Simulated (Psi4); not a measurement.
**UHF/def2-TZVP (density fitting, core potential, stability analysis follow) run of CH3InN− ([In(CN)H3]-)**

What is the vertical singlet–triplet gap of CH3InN− ([In(CN)H3]-) at UHF/def2-TZVP (density fitting, core potential, stability analysis follow)? 

Program for the calculation: Psi4 1.11.

### Step 1. Starting point

CH3InN− has 6 atoms, charge -1, and is taken as a singlet. SMILES: `[H][In-]([H])([H])[C]#N`. The shape comes from GFN1-xTB, which is rough for such elements, and wasn't checked as a minimum.

Bond lengths: In1–C2 2.222 Å, C2–N3 1.159 Å, In1–H4 1.740 Å, In1–H5 1.741 Å, In1–H6 1.740 Å. Angles: In1–C2–N3 179.4°, C2–In1–H4 105.4°, C2–In1–H5 105.6°, C2–In1–H6 105.4°, H4–In1–H5 113.3°, H4–In1–H6 113.2°, H5–In1–H6 113.0°.

### Step 2. The stability of the SCF solution at UHF/def2-TZVP (density fitting, core potential, stability analysis follow)

Contents of job.json:

```json
{
  "schema_name": "qcschema_input",
  "schema_version": 1,
  "molecule": {
    "schema_name": "qcschema_molecule",
    "schema_version": 2,
    "symbols": ["In", "C", "N", "H", "H", "H"],
    "geometry": [-0.01814137, -0.00823921, -1.32626649, 0.03426073, 0.03042459, 2.87141995, 0.0772709, 0.03265447, 5.06195268, 3.14070592, -0.0089573, -2.23754912, -1.62777229, 2.71965604, -2.21426769, -1.6063239, -2.76553859, -2.15528934],
    "molecular_charge": -1,
    "molecular_multiplicity": 1,
    "fix_com": true,
    "fix_orientation": true
  },
  "driver": "energy",
  "model": {
    "method": "scf",
    "basis": "def2-TZVP"
  },
  "keywords": {
    "reference": "uhf",
    "stability_analysis": "follow"
  }
}
```

Run with:

```console
$ psi4 --qcschema job.json -n 1 --memory 1600MB
```

stdout:

```text
[...]
    !!!  WARNING: ECP capability is in beta. Please check occupations closely.  !!!
[...]
  Running in c1 symmetry.
[...]
  Nuclear repulsion =   97.552920348249771
[...]
  Multiplicity = 1
[...]
  Nalpha       = 19
  Nbeta        = 19
[...]
    Number of basis functions: 130
[...]
   @DF-UHF iter   1:  -283.23427653241322   -2.01181e+00   3.31183e-03 ADIIS/DIIS
[...]
   @DF-UHF iter   8:  -283.32800349710845   -1.56172e-07   9.67265e-07 DIIS
[...]
   @S^2 Observed:               -5.684341886E-14
[...]
    Orbital Energies [Eh]
    ---------------------
    Alpha Occupied:
       1A    -15.375449     2A    -11.058586     3A     -5.182039
       4A     -3.439520     5A     -3.437108     6A     -3.437095
       7A     -1.019908     8A     -0.834301     9A     -0.828679
      10A     -0.828650    11A     -0.820784    12A     -0.820760
      13A     -0.471300    14A     -0.384775    15A     -0.289635
      16A     -0.288105    17A     -0.288065    18A     -0.221623
      19A     -0.221292
    Alpha Virtual:
      20A      0.206751    21A      0.222489    22A      0.222555
      23A      0.304375    24A      0.326860    25A      0.326996
[...]
  @DF-UHF Final Energy:  -283.32800349710845
   => Energetics <=
    Nuclear Repulsion Energy =             97.5529203482497707
    One-Electron Energy =                -663.2665018302178623
    Two-Electron Energy =                 282.3855779848595944
    Total Energy =                       -283.3280034971084547
  UHF NO Occupations:
  HONO-2 :   17  A 2.0000000
  HONO-1 :   18  A 2.0000000
[...]
 Multipole Moments:
 ------------------------------------------------------------------------------------
     Multipole            Electronic (a.u.)      Nuclear  (a.u.)        Total (a.u.)
 ------------------------------------------------------------------------------------
 L = 1.  Multiply by 2.5417464519 to convert [e a0] to [Debye]
 Dipole X            :         -0.2875819            0.2721016           -0.0154802
 Dipole Y            :         -0.1882289            0.1832656           -0.0049633
 Dipole Z            :        -19.2973992           18.2034860           -1.0939132
 Magnitude           :                                                    1.0940340
[...]
```

The result, in JSON:

```text
{
 "driver": "energy",
 "model": {
  "method": "scf",
  "basis": "def2-TZVP"
 },
 "success": true,
 "return_result": -283.32800349710845,
 "properties": {
  "calcinfo_nbasis": 130,
  "calcinfo_nmo": 130,
  "calcinfo_nalpha": 19,
  "calcinfo_nbeta": 19,
  "calcinfo_natom": 6,
  "nuclear_repulsion_energy": 97.55292034824977,
  "return_energy": -283.32800349710845,
  "scf_one_electron_energy": -663.2665018302179,
  "scf_two_electron_energy": 282.3855779848596,
  "scf_dipole_moment": [-0.015480212656229897, -0.004963300719025454, -1.0939131928299233],
  "scf_total_energy": -283.32800349710845,
  "scf_iterations": 8
 }
}
```

Wall time 8.1 s (1 thread of AMD EPYC 7B13 (Zen 3), shared host); peak memory 0.26 GiB.

### Step 3. The triplet at the same level

Contents of job.inp:

```
memory 1600 MB

molecule m {
  -1 3
  In    -0.009600    -0.004360    -0.701830
  C      0.018130     0.016100     1.519490
  N      0.040890     0.017280     2.678670
  H      1.661990    -0.004740    -1.184060
  H     -0.861380     1.439180    -1.171740
  H     -0.850030    -1.463460    -1.140530
  no_reorient
  no_com
}

set {
  basis              def2-TZVP
  reference          uhf
  stability_analysis follow
}

e, wfn = energy("scf", return_wfn=True)
```

Run with:

```console
$ psi4 job.inp job.out -n 1
```

job.out:

```text
[...]
    !!!  WARNING: ECP capability is in beta. Please check occupations closely.  !!!
[...]
  Running in c1 symmetry.
[...]
  Nuclear repulsion =   97.552920354073265
[...]
  Multiplicity = 3
[...]
  Nalpha       = 20
  Nbeta        = 18
[...]
    Number of basis functions: 130
[...]
   @DF-UHF iter   1:  -282.79217174444437   -1.56190e+00   4.68455e-03 DIIS/ADIIS
[...]
   @DF-UHF iter  62:  -283.10497085323163   -1.29370e-07   7.69540e-07 DIIS
[...]
   @S^2 Observed:                2.012209159E+00
[...]
    Orbital Energies [Eh]
    ---------------------
    Alpha Occupied:
       1A    -15.413432     2A    -11.091860     3A     -5.262019
       4A     -3.526306     5A     -3.515009     6A     -3.512782
       7A     -1.055515     8A     -0.928581     9A     -0.909578
      10A     -0.907998    11A     -0.899163    12A     -0.894817
      13A     -0.572951    14A     -0.478503    15A     -0.395869
      16A     -0.331122    17A     -0.323467    18A     -0.314126
      19A     -0.272852    20A      0.039537
    Alpha Virtual:
      21A      0.192092    22A      0.199021    23A      0.251911
      24A      0.271554    25A      0.283066    26A      0.296968
[...]
  @DF-UHF Final Energy:  -283.10497085323163
   => Energetics <=
    Nuclear Repulsion Energy =             97.5529203540732652
    One-Electron Energy =                -660.7767442555524440
    Two-Electron Energy =                 280.1188530482475016
    Total Energy =                       -283.1049708532316345
  UHF NO Occupations:
  HONO-2 :   18  A 1.9954442
  HONO-1 :   19  A 1.0000000
[...]
 Multipole Moments:
 ------------------------------------------------------------------------------------
     Multipole            Electronic (a.u.)      Nuclear  (a.u.)        Total (a.u.)
 ------------------------------------------------------------------------------------
 L = 1.  Multiply by 2.5417464519 to convert [e a0] to [Debye]
 Dipole X            :          0.6829473            0.2721017            0.9550489
 Dipole Y            :         -0.1634629            0.1832656            0.0198028
 Dipole Z            :        -16.8147459           18.2034861            1.3887402
 Magnitude           :                                                    1.6855592
[...]
```

Wall time 17 s (1 thread of AMD EPYC 7B13 (Zen 3), shared host); peak memory 0.26 GiB.

### Step 4. What came out

Level: UHF/def2-TZVP (density fitting, core potential, stability analysis follow).

```
                                                      quantity          value
                                         singlet: total energy  -283.32800 Eh
                                          singlet: HOMO energy       -6.02 eV
                                          singlet: LUMO energy        5.63 eV
singlet: HOMO–LUMO gap (to an unbound level, set by the basis)       11.65 eV
                                         triplet: total energy  -283.10497 Eh
                   triplet: HOMO energy (highest over α and β)        1.08 eV
                                                 triplet: ⟨S²⟩          2.012
              vertical energy of the triplet above the singlet       6.069 eV
```

At this shape the triplet lies 6.07 eV (586 kJ/mol) above the singlet. For an anion a state so high probably lies above electron detachment. The HOMO (triplet) lies at positive energy, 1.08 eV: the electron is unbound at this level or held by a compact basis; values depend on the basis.
